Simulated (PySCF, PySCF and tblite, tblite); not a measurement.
# C6H14Si: a path driven as ring inversion, and NMR exchange, part 2 of 3

PySCF and tblite. Atoms count from 0.

## Step 11: Nudged elastic band, leg 4

What the job is given:

```
{"job": {"xc": "GFN2-xTB", "basis": "xTB", "kind": "neb"}, "charge": 0, "multiplicity": 1}
C     -0.913361    -0.891511    -0.878459
C      0.531420    -1.388146    -0.961895
C      1.564024    -0.571485    -0.182952
C      1.427219     0.939934    -0.378921
Si     0.204594     1.725250     0.851329
C     -1.483809     0.842362     0.882980
C     -1.430066    -0.647177     0.543885
H     -1.540360    -1.637199    -1.374151
H     -1.011244     0.032824    -1.450604
H      0.816467    -1.398703    -2.017953
H      0.574068    -2.421187    -0.605695
H      2.555234    -0.898049    -0.511324
H      1.494389    -0.806826     0.881488
H      1.163111     1.148537    -1.416046
H      2.401789     1.405185    -0.219028
H      0.006948     3.141499     0.513811
H      0.810615     1.616860     2.188610
H     -1.928428     0.966306     1.872424
H     -2.168605     1.326608     0.183487
H     -0.800841    -1.171674     1.264524
H     -2.437439    -1.062441     0.639918
```

The program printed:

```text
image   E - E0 / eV
  0       0.0000
  1       0.0468
  2       0.0073
  3       0.0840
  4       0.1364
  5       0.0685
  6      -0.0063
```

The highest point is number 4, 3.1 kcal/mol above the first.

## Step 12: Saddle search, leg 4

What the job is given:

```
{"job": {"xc": "GFN2-xTB", "basis": "xTB", "kind": "saddle"}, "charge": 0, "multiplicity": 1}
C     -0.840729    -0.920104    -0.858358
C      0.567214    -1.484323    -0.640207
C      1.733166    -0.485153    -0.470664
C      1.389591     1.002360    -0.378118
Si     0.223136     1.554647     1.021269
C     -1.539465     0.866720     0.833356
C     -1.602753    -0.604415     0.434682
H     -1.406625    -1.673857    -1.412222
H     -0.799814    -0.030752    -1.487190
H      0.801073    -2.125217    -1.494145
H      0.531377    -2.139874     0.233390
H      2.412709    -0.608053    -1.320094
H      2.299678    -0.759588     0.421509
H      1.002948     1.345865    -1.339114
H      2.334883     1.532833    -0.235714
H      0.135498     3.022689     0.949461
H      0.779912     1.158561     2.321950
H     -2.076966     0.997625     1.774756
H     -2.085704     1.452861     0.090882
H     -1.206599    -1.217912     1.247692
H     -2.652531    -0.884914     0.306880
```

The program printed:

```text
step      E/eV     max force
  0    -590.65810   0.0451
  1    -590.67552   0.0521
  2    -590.68427   0.0852
  3    -590.68658   0.0876
  4    -590.68709   0.0263
  5    -590.68715   0.0051
  6    -590.68715   0.0000
lowest wavenumbers (cm-1): -123.5 155.0 198.5 226.8 281.7 347.8
```

Point group C1; 1 imaginary mode, 124i cm⁻¹, carried by C1, C2, H10, H9. Steps downhill from it reached both ends.

## Step 13: Shieldings, start: PBE0/pcSseg-1 in methanol

What the job is given:

```
{"job": {"kind": "nmr", "xc": "PBE0", "basis": "pcSseg-1", "solvent": "methanol", "pop": false}, "charge": 0, "multiplicity": 1}
C     -0.838767    -1.333460    -0.052918
C      0.359534    -1.363554    -1.004733
C      1.597471    -0.600184    -0.538914
C      1.413832     0.915233    -0.462943
Si     0.443795     1.508030     1.060612
C     -1.376050     0.945275     0.986900
C     -1.685975    -0.056888    -0.123661
H     -0.491824    -1.484378     0.971393
H     -1.475523    -2.185227    -0.305904
H      0.049777    -0.983629    -1.982141
H      0.653172    -2.408161    -1.144947
H      2.405223    -0.823251    -1.243586
H      1.908011    -0.980300     0.437458
H      0.946471     1.264635    -1.385183
H      2.402347     1.378198    -0.431268
H      0.502405     2.975932     1.115336
H      1.093899     0.963154     2.262873
H     -1.659903     0.502977     1.943645
H     -2.021835     1.815606     0.855426
H     -2.743856    -0.328057    -0.055058
H     -1.544223     0.420032    -1.095456
```

The program printed:

```text
coarse grid: 16824 points
cycle   1  E = -526.0085975529  dE =  5.379e-01  |g| = 4.626e-01  |ddm| = 3.924e+00
cycle   2  E = -525.9864788600  dE =  2.212e-02  |g| = 5.536e-01  |ddm| = 9.118e-01
cycle   3  E = -526.0671526288  dE = -8.067e-02  |g| = 3.790e-02  |ddm| = 5.229e-01
cycle   4  E = -526.0674683704  dE = -3.157e-04  |g| = 1.052e-02  |ddm| = 5.140e-02
cycle   5  E = -526.0674916591  dE = -2.329e-05  |g| = 3.692e-03  |ddm| = 1.403e-02
cycle   6  E = -526.0674949043  dE = -3.245e-06  |g| = 6.105e-04  |ddm| = 3.173e-03
final grid: 154384 points
cycle   7  E = -526.1108775122  dE = -5.486e-05  |g| = 9.402e-03  |ddm| = 3.482e-02
cycle   8  E = -526.1108657036  dE =  1.181e-05  |g| = 1.164e-02  |ddm| = 1.869e-02
cycle   9  E = -526.1109009746  dE = -3.527e-05  |g| = 4.846e-04  |ddm| = 1.028e-02
cycle  10  E = -526.1109010236  dE = -4.896e-08  |g| = 1.154e-04  |ddm| = 6.615e-04
cycle  11  E = -526.1109010261  dE = -2.497e-09  |g| = 6.136e-05  |ddm| = 1.507e-04
cycle  12  E = -526.1109010270  dE = -8.964e-10  |g| = 6.857e-06  |ddm| = 5.536e-05
converged SCF energy = -526.1109010270

GIAO shielding tensors (ppm)
atom      isotropic    diamagn.    paramagn.     s11        s22        s33       span
  0 C      152.410     247.904     -95.494    142.442    152.329    162.460     20.019
  1 C      149.083     246.663     -97.580    140.333    152.189    154.727     14.394
  2 C      154.610     246.212     -91.602    150.543    151.961    161.325     10.782
  3 C      174.434     251.250     -76.815    159.326    172.474    191.503     32.177
  4 Si     382.831     879.152    -496.322    334.830    380.249    433.413     98.582
  5 C      175.391     250.640     -75.249    161.406    170.565    194.203     32.796
  6 C      156.494     246.718     -90.224    144.322    151.886    173.275     28.953
  7 H       30.934      31.906      -0.972     28.270     29.844     34.688      6.418
  8 H       29.531      30.567      -1.036     23.465     28.794     36.334     12.868
  9 H       30.587      31.104      -0.517     26.901     29.028     35.833      8.932
 10 H       29.695      30.017      -0.322     24.035     28.522     36.529     12.494
 11 H       29.468      29.622      -0.154     23.483     28.309     36.612     13.129
 12 H       30.443      30.996      -0.553     26.840     28.740     35.750      8.910
 13 H       30.957      31.381      -0.424     27.838     28.805     36.227      8.390
 14 H       30.632      29.536       1.096     24.882     28.454     38.560     13.678
 15 H       27.526      28.970      -1.444     23.663     25.554     33.360      9.697
 16 H       27.701      29.318      -1.617     24.427     25.668     33.009      8.582
 17 H       30.744      30.259       0.485     26.344     28.540     37.347     11.002
 18 H       30.643      29.520       1.124     25.091     28.182     38.656     13.565
 19 H       29.467      30.168      -0.701     23.380     28.514     36.508     13.127
 20 H       30.488      31.811      -1.322     27.890     29.130     34.445      6.555
```

Run time: 31 s. Hardware: 1 thread of Intel Xeon Platinum 8488C, shared host; peak memory 1.1 GiB.

This run: HOMO -7.94 eV, LUMO 1.16 eV; dipole 1.03 D.

## Step 14: Shieldings, saddle of leg 3: PBE0/pcSseg-1 in methanol

What the job is given:

```
{"job": {"kind": "nmr", "xc": "PBE0", "basis": "pcSseg-1", "solvent": "methanol", "pop": false}, "charge": 0, "multiplicity": 1}
C     -1.012540    -1.198223    -0.706844
C      0.471779    -1.196681    -1.142844
C      1.525058    -0.603827    -0.206027
C      1.566042     0.925644    -0.209521
Si     0.265508     1.737606     0.910098
C     -1.432312     0.922410     0.671479
C     -1.392994    -0.606959     0.651154
H     -1.354168    -2.236679    -0.708788
H     -1.601716    -0.678151    -1.466242
H      0.555691    -0.675957    -2.099966
H      0.760095    -2.234492    -1.329755
H      2.495564    -0.975057    -0.551301
H      1.389203    -0.978325     0.809606
H      1.470086     1.276783    -1.238535
H      2.553111     1.249340     0.126973
H      0.178827     3.174716     0.620395
H      0.677014     1.541340     2.309997
H     -2.081107     1.244191     1.488709
H     -1.909016     1.273313    -0.245604
H     -0.728792    -0.980759     1.431698
H     -2.395335    -0.980232     0.885318
```

The program printed:

```text
coarse grid: 16824 points
cycle   1  E = -526.0036599185  dE =  5.287e-01  |g| = 4.612e-01  |ddm| = 3.937e+00
cycle   2  E = -525.9819484589  dE =  2.171e-02  |g| = 5.506e-01  |ddm| = 9.151e-01
cycle   3  E = -526.0618559526  dE = -7.991e-02  |g| = 3.765e-02  |ddm| = 5.251e-01
cycle   4  E = -526.0621670410  dE = -3.111e-04  |g| = 1.046e-02  |ddm| = 5.017e-02
cycle   5  E = -526.0621890874  dE = -2.205e-05  |g| = 4.105e-03  |ddm| = 1.366e-02
cycle   6  E = -526.0621930517  dE = -3.964e-06  |g| = 5.561e-04  |ddm| = 3.342e-03
final grid: 154384 points
cycle   7  E = -526.1064626863  dE = -6.158e-05  |g| = 9.676e-03  |ddm| = 3.724e-02
cycle   8  E = -526.1064504615  dE =  1.222e-05  |g| = 1.191e-02  |ddm| = 1.932e-02
cycle   9  E = -526.1064874555  dE = -3.699e-05  |g| = 5.196e-04  |ddm| = 1.060e-02
cycle  10  E = -526.1064875114  dE = -5.592e-08  |g| = 1.171e-04  |ddm| = 6.924e-04
cycle  11  E = -526.1064875138  dE = -2.397e-09  |g| = 6.659e-05  |ddm| = 1.514e-04
cycle  12  E = -526.1064875149  dE = -1.072e-09  |g| = 5.497e-06  |ddm| = 5.776e-05
cycle  13  E = -526.1064875149  dE = -7.617e-12  |g| = 1.415e-06  |ddm| = 7.876e-06
converged SCF energy = -526.1064875149

GIAO shielding tensors (ppm)
atom      isotropic    diamagn.    paramagn.     s11        s22        s33       span
  0 C      157.034     245.596     -88.563    142.044    156.609    172.448     30.405
  1 C      157.032     245.599     -88.567    142.044    156.610    172.442     30.397
  2 C      164.480     246.817     -82.336    153.125    167.974    172.342     19.217
  3 C      171.090     250.708     -79.617    152.975    169.025    191.272     38.297
  4 Si     394.572     879.267    -484.695    367.822    392.510    423.385     55.563
  5 C      171.097     250.710     -79.613    152.983    169.033    191.275     38.292
  6 C      164.485     246.816     -82.331    153.127    167.983    172.346     19.219
  7 H       29.656      30.088      -0.432     23.218     29.106     36.644     13.426
  8 H       30.212      30.962      -0.750     25.721     29.334     35.582      9.861
  9 H       30.213      30.962      -0.750     25.721     29.334     35.583      9.862
 10 H       29.655      30.088      -0.432     23.217     29.105     36.643     13.426
 11 H       29.837      29.938      -0.101     23.136     28.731     37.642     14.506
 12 H       30.080      31.513      -1.434     27.641     28.423     34.176      6.535
 13 H       31.111      31.061       0.049     27.127     29.313     36.891      9.764
 14 H       30.402      29.521       0.881     25.061     28.110     38.034     12.973
 15 H       27.652      28.736      -1.084     24.265     25.087     33.604      9.339
 16 H       27.869      29.214      -1.346     24.267     25.830     33.510      9.243
 17 H       30.401      29.520       0.881     25.060     28.109     38.033     12.973
 18 H       31.110      31.061       0.049     27.126     29.312     36.892      9.765
 19 H       30.081      31.515      -1.434     27.642     28.423     34.178      6.535
 20 H       29.837      29.938      -0.102     23.136     28.732     37.643     14.507
```

Wall time 34 s (1 thread of Intel Xeon Platinum 8488C, shared host); peak memory 1.1 GiB.

Key values: HOMO -7.84 eV, LUMO 1.22 eV; dipole 1.01 D.

## Step 15: Single-point energy, minimum 1: PBE0/pcSseg-1 in methanol

What the job is given:

```
{"job": {"kind": "sp", "xc": "PBE0", "basis": "pcSseg-1", "solvent": "methanol", "pop": false}, "charge": 0, "multiplicity": 1}
C     -0.700825    -1.376506     0.037743
C      0.231534    -1.034215    -1.133021
C      1.611414    -0.544775    -0.687420
C      1.632950     0.901155    -0.195107
Si     0.359133     1.340120     1.150294
C     -1.367685     1.086651     0.391254
C     -1.824328    -0.370590     0.291356
H     -0.105139    -1.474425     0.947389
H     -1.164928    -2.349929    -0.141520
H     -0.230081    -0.281927    -1.774108
H      0.375999    -1.929388    -1.742973
H      2.302946    -0.635610    -1.531259
H      1.981252    -1.203924     0.101977
H      1.463324     1.559939    -1.050632
H      2.637993     1.126717     0.165542
H      0.520272     2.762788     1.485898
H      0.556220     0.554836     2.375664
H     -2.113461     1.645911     0.957271
H     -1.359137     1.531282    -0.606320
H     -2.314254    -0.653769     1.226386
H     -2.572101    -0.459810    -0.502280
```

The program printed:

```text
coarse grid: 16824 points
cycle   1  E = -526.0065781786  dE =  5.454e-01  |g| = 4.637e-01  |ddm| = 3.937e+00
cycle   2  E = -525.9835896600  dE =  2.299e-02  |g| = 5.576e-01  |ddm| = 9.278e-01
cycle   3  E = -526.0654090631  dE = -8.182e-02  |g| = 3.892e-02  |ddm| = 5.379e-01
cycle   4  E = -526.0657465804  dE = -3.375e-04  |g| = 9.732e-03  |ddm| = 5.552e-02
cycle   5  E = -526.0657680204  dE = -2.144e-05  |g| = 2.551e-03  |ddm| = 1.469e-02
cycle   6  E = -526.0657696992  dE = -1.679e-06  |g| = 5.408e-04  |ddm| = 2.978e-03
final grid: 154384 points
cycle   7  E = -526.1098773800  dE = -6.328e-05  |g| = 9.537e-03  |ddm| = 3.563e-02
cycle   8  E = -526.1098653945  dE =  1.199e-05  |g| = 1.177e-02  |ddm| = 1.899e-02
cycle   9  E = -526.1099014258  dE = -3.603e-05  |g| = 5.574e-04  |ddm| = 1.061e-02
cycle  10  E = -526.1099014944  dE = -6.857e-08  |g| = 1.020e-04  |ddm| = 7.898e-04
cycle  11  E = -526.1099014965  dE = -2.139e-09  |g| = 5.117e-05  |ddm| = 1.635e-04
cycle  12  E = -526.1099014971  dE = -6.266e-10  |g| = 8.739e-06  |ddm| = 5.265e-05
converged SCF energy = -526.1099014971
```

Wall time 16 s (1 thread of Intel Xeon Platinum 8488C, shared host); peak memory 0.77 GiB.

This run: HOMO -7.90 eV, LUMO 1.37 eV; dipole 0.96 D.

Single-point energy, saddle of leg 2: PBE0/pcSseg-1 in methanol:

What the job is given:

```
{"job": {"kind": "sp", "xc": "PBE0", "basis": "pcSseg-1", "solvent": "methanol", "pop": false}, "charge": 0, "multiplicity": 1}
C     -0.830967    -1.475714    -0.233947
C      0.265459    -0.955483    -1.170428
C      1.583501    -0.571545    -0.487184
C      1.693663     0.913986    -0.153287
Si     0.349049     1.525135     1.039337
C     -1.357900     1.024128     0.369084
C     -1.687021    -0.457100     0.552243
H     -0.361374    -2.163786     0.472759
H     -1.510244    -2.076527    -0.844216
H     -0.101708    -0.114549    -1.759082
H      0.477276    -1.765011    -1.874765
H      2.411029    -0.837942    -1.152084
H      1.704261    -1.160528     0.424669
H      1.649947     1.485506    -1.083194
H      2.678976     1.105684     0.275069
H      0.426173     2.989366     1.141279
H      0.543670     0.932575     2.370337
H     -2.121851     1.592690     0.903920
H     -1.462515     1.300039    -0.680876
H     -1.615304    -0.685507     1.617898
H     -2.734123    -0.605416     0.272469
```

The program printed:

```text
coarse grid: 16824 points
cycle   1  E = -526.0035288298  dE =  5.321e-01  |g| = 4.614e-01  |ddm| = 3.940e+00
cycle   2  E = -525.9817447618  dE =  2.178e-02  |g| = 5.513e-01  |ddm| = 9.175e-01
cycle   3  E = -526.0618158235  dE = -8.007e-02  |g| = 3.809e-02  |ddm| = 5.248e-01
cycle   4  E = -526.0621366240  dE = -3.208e-04  |g| = 1.001e-02  |ddm| = 5.115e-02
cycle   5  E = -526.0621578028  dE = -2.118e-05  |g| = 3.492e-03  |ddm| = 1.365e-02
cycle   6  E = -526.0621607172  dE = -2.914e-06  |g| = 6.099e-04  |ddm| = 3.110e-03
final grid: 154384 points
cycle   7  E = -526.1061458363  dE = -6.229e-05  |g| = 9.225e-03  |ddm| = 3.784e-02
cycle   8  E = -526.1061351164  dE =  1.072e-05  |g| = 1.128e-02  |ddm| = 1.820e-02
cycle   9  E = -526.1061682825  dE = -3.317e-05  |g| = 5.242e-04  |ddm| = 1.006e-02
cycle  10  E = -526.1061683414  dE = -5.892e-08  |g| = 1.106e-04  |ddm| = 7.009e-04
cycle  11  E = -526.1061683436  dE = -2.214e-09  |g| = 6.256e-05  |ddm| = 1.542e-04
cycle  12  E = -526.1061683446  dE = -9.516e-10  |g| = 6.818e-06  |ddm| = 5.575e-05
converged SCF energy = -526.1061683446
```

Run time: 16 s. Hardware: 1 thread of Intel Xeon Platinum 8488C, shared host; peak memory 0.77 GiB.

This run: HOMO -7.87 eV, LUMO 1.23 eV; dipole 0.95 D.

(Part 2 of 3 ends here.)
